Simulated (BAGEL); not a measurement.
# GeCNClF (SMILES N#[C][Ge]([F])[Cl]) at UHF/3-21G (density fitting with qzvpp-jkfit)

Aim: the vertical ionisation energy of GeCNClF at UHF/3-21G (density fitting with qzvpp-jkfit), from 2 runs. 

The calculation is run with BAGEL 1.2.2.

7 further runs of the same task are left out: 6 that didn't finish, 1 set aside as unsound or not needed.

## (1) The molecule

GeCNClF has 5 atoms, charge 0, and is taken as a doublet. SMILES: `N#[C][Ge]([F])[Cl]`. The shape is that of a PBE0-D4/def2-TZVP optimisation.

Bond lengths: N1–C2 1.153 Å, C2–Ge3 1.929 Å, Ge3–F4 1.725 Å, Ge3–Cl5 2.128 Å. Angles: N1–C2–Ge3 173.2°, C2–Ge3–F4 104.9°, C2–Ge3–Cl5 108.6°, F4–Ge3–Cl5 108.1°.

## (2) The energy at UHF/3-21G (density fitting with qzvpp-jkfit)

calc.json

```json
{ "bagel": [

{
  "title": "molecule",
  "basis": "3-21g",
  "df_basis": "qzvpp-jkfit",
  "angstrom": true,
  "geometry": [
    { "atom": "N", "xyz": [    1.169800,   -1.332900,    1.557000 ] },
    { "atom": "C", "xyz": [    0.647700,   -0.755000,    0.707300 ] },
    { "atom": "Ge", "xyz": [   -0.063200,    0.127200,   -0.853400 ] },
    { "atom": "F", "xyz": [   -1.722100,   -0.343000,   -0.913400 ] },
    { "atom": "Cl", "xyz": [    0.017500,    2.230100,   -0.539000 ] }
  ]
},
{ "title": "uhf", "nopen": 1 },
{ "title": "print", "file": "orbitals.molden", "orbitals": true }

]}
```

Command:

```sh
$ BAGEL_NUM_THREADS=1 BAGEL calc.json > calc.out
```

The program printed:

```text
* using 1 threads per process

  ===============================================================
  ===============================================================

  *** Geometry ***

  { "atom" : "N", "xyz" : [      2.210602,     -2.518816,      2.942304 ] },
  { "atom" : "C", "xyz" : [      1.223976,     -1.426743,      1.336603 ] },
  { "atom" : "Ge", "xyz" : [     -0.119431,      0.240373,     -1.612692 ] },
  { "atom" : "F", "xyz" : [     -3.254297,     -0.648176,     -1.726076 ] },
  { "atom" : "Cl", "xyz" : [      0.033070,      4.214278,     -1.018562 ] },

  Number of auxiliary basis functions:      623

  Since a DF basis is specified, we compute 2- and 3-index integrals:
    o Being stored without compression. Storage requirement is 0.019 GB

  Number of basis functions:       62
  Number of electrons      :       71

    * METHOD: MOLECULE                             0.36

  *** Open-shell HF ***

  === Nuclear Repulsion ===
   409.3918106129

      * DIIS with orbital gradients will be used.

  === UHF iteration (3-21g) ===
      0      -2713.15653780          0.05078276           0.25
      1      -2713.26108241          0.04582653           0.25
      2      -2713.28661249          0.04400493           0.25
      3      -2713.40682481          0.00304186           0.23
      4      -2713.40792672          0.00103374           0.22
      5      -2713.40829426          0.00027339           0.17
      6      -2713.40834099          0.00007986           0.24
      7      -2713.40835432          0.00003981           0.25
      8      -2713.40836251          0.00002227           0.25
      9      -2713.40836746          0.00001352           0.24
     10      -2713.40837049          0.00000956           0.18
     11      -2713.40837343          0.00000838           0.25
     12      -2713.40837594          0.00000754           0.25
     13      -2713.40838043          0.00000618           0.25
     14      -2713.40838675          0.00000411           0.22
     15      -2713.40839052          0.00000287           0.20
     16      -2713.40839236          0.00000240           0.25
     17      -2713.40839390          0.00000216           0.25
     18      -2713.40839572          0.00000196           0.25
     19      -2713.40839750          0.00000186           0.20
     20      -2713.40839893          0.00000181           0.22
     21      -2713.40839945          0.00000182           0.25
     22      -2713.40839953          0.00000182           0.24
     23      -2713.40839994          0.00000180           0.25
     24      -2713.40840256          0.00000162           0.18
     25      -2713.40840493          0.00000130           0.24
     26      -2713.40840510          0.00000095           0.25
     27      -2713.40840510          0.00000062           0.25
     28      -2713.40840519          0.00000049           0.24
     29      -2713.40840522          0.00000030           0.17
     30      -2713.40840521          0.00000013           0.25
     31      -2713.40840521          0.00000009           0.25
     32      -2713.40840521          0.00000006           0.24
     33      -2713.40840522          0.00000004           0.24
     34      -2713.40840522          0.00000003           0.17
     35      -2713.40840522          0.00000002           0.24
     36      -2713.40840522          0.00000001           0.24
     37      -2713.40840522          0.00000001           0.24
    * SCF iteration converged.

    * S^2 (UHF) is 0.7613

    * Permanent dipole moment:
           (   -0.374919,     0.224330,     1.160115) a.u.

    * METHOD: UHF                                  8.99

    * METHOD: PRINT                                0.01

  ===============================================================
```

Run time: 9.6 s. Hardware: 1 thread of Arm Neoverse V2, shared host; peak memory 0.12 GiB.

## (3) The singlet cation, same level

hf.json

```json
{ "bagel": [

{
  "title": "molecule",
  "basis": "3-21g",
  "df_basis": "qzvpp-jkfit",
  "angstrom": true,
  "geometry": [
    { "atom": "N", "xyz": [       1.169800,      -1.332900,       1.557000 ] },
    { "atom": "C", "xyz": [       0.647700,      -0.755000,       0.707300 ] },
    { "atom": "Ge", "xyz": [      -0.063200,       0.127200,      -0.853400 ] },
    { "atom": "F", "xyz": [      -1.722100,      -0.343000,      -0.913400 ] },
    { "atom": "Cl", "xyz": [       0.017500,       2.230100,      -0.539000 ] }
  ]
},

{
  "title": "hf",
  "charge": 1
},

{
  "title": "print",
  "file": "orbitals.molden",
  "orbitals": true
}

]}
```

Command:

```sh
$ BAGEL_NUM_THREADS=1 BAGEL hf.json > hf.out
```

The program printed:

```text
* using 1 threads per process

  ===============================================================
  ===============================================================

  *** Geometry ***

  { "atom" : "N", "xyz" : [      2.210602,     -2.518816,      2.942304 ] },
  { "atom" : "C", "xyz" : [      1.223976,     -1.426743,      1.336603 ] },
  { "atom" : "Ge", "xyz" : [     -0.119431,      0.240373,     -1.612692 ] },
  { "atom" : "F", "xyz" : [     -3.254297,     -0.648176,     -1.726076 ] },
  { "atom" : "Cl", "xyz" : [      0.033070,      4.214278,     -1.018562 ] },

  Number of auxiliary basis functions:      623

  Since a DF basis is specified, we compute 2- and 3-index integrals:
    o Being stored without compression. Storage requirement is 0.019 GB

  Number of basis functions:       62
  Number of electrons      :       71

    * METHOD: MOLECULE                             0.29

  *** RHF ***

  === Nuclear Repulsion ===
   409.3918106129

      * DIIS with orbital gradients will be used.

  === RHF iteration (3-21g) ===
      0      -2712.69840053          0.02885793           0.09
      1      -2712.76620114          0.02997388           0.08
      2      -2713.01528880          0.00301009           0.08
      3      -2713.02021643          0.00164776           0.08
      4      -2713.02185828          0.00038473           0.08
      5      -2713.02205669          0.00015534           0.08
      6      -2713.02207959          0.00008026           0.08
      7      -2713.02208910          0.00003022           0.08
      8      -2713.02209042          0.00001401           0.08
      9      -2713.02209068          0.00000884           0.08
     10      -2713.02209077          0.00000444           0.08
     11      -2713.02209079          0.00000205           0.08
     12      -2713.02209079          0.00000091           0.08
     13      -2713.02209079          0.00000040           0.08
     14      -2713.02209079          0.00000019           0.08
     15      -2713.02209079          0.00000009           0.08
     16      -2713.02209079          0.00000005           0.08
     17      -2713.02209079          0.00000003           0.08
     18      -2713.02209079          0.00000002           0.08
     19      -2713.02209079          0.00000001           0.08
    * SCF iteration converged.

    * Permanent dipole moment:
           (   -0.842374,     0.226281,     1.644907) a.u.

    * METHOD: HF                                   1.84

    * METHOD: PRINT                                0.01

  ===============================================================
```

Run time: 2.3 s. Hardware: 1 thread of Arm Neoverse V2, shared host; peak memory 0.12 GiB.

## (4) Outcome

At UHF/3-21G (density fitting with qzvpp-jkfit):

| quantity | value |
| --- | --- |
| doublet GeCNClF: total energy | -2713.40841 Eh |
| doublet GeCNClF: dipole moment | 3.15 D |
| doublet GeCNClF: ⟨S²⟩ | 0.761 |
| singlet cation: total energy | -2713.02209 Eh |
| singlet cation: HOMO energy | -19.34 eV |
| singlet cation: LUMO energy | -9.68 eV |
| singlet cation: HOMO–LUMO gap | 9.66 eV |
| vertical ionisation energy (to the singlet cation) | 10.512 eV |

**Reading.** The vertical ionisation energy comes to 10.51 eV (1014 kJ/mol). Only the singlet of the ionised species was computed; a triplet could lie lower.
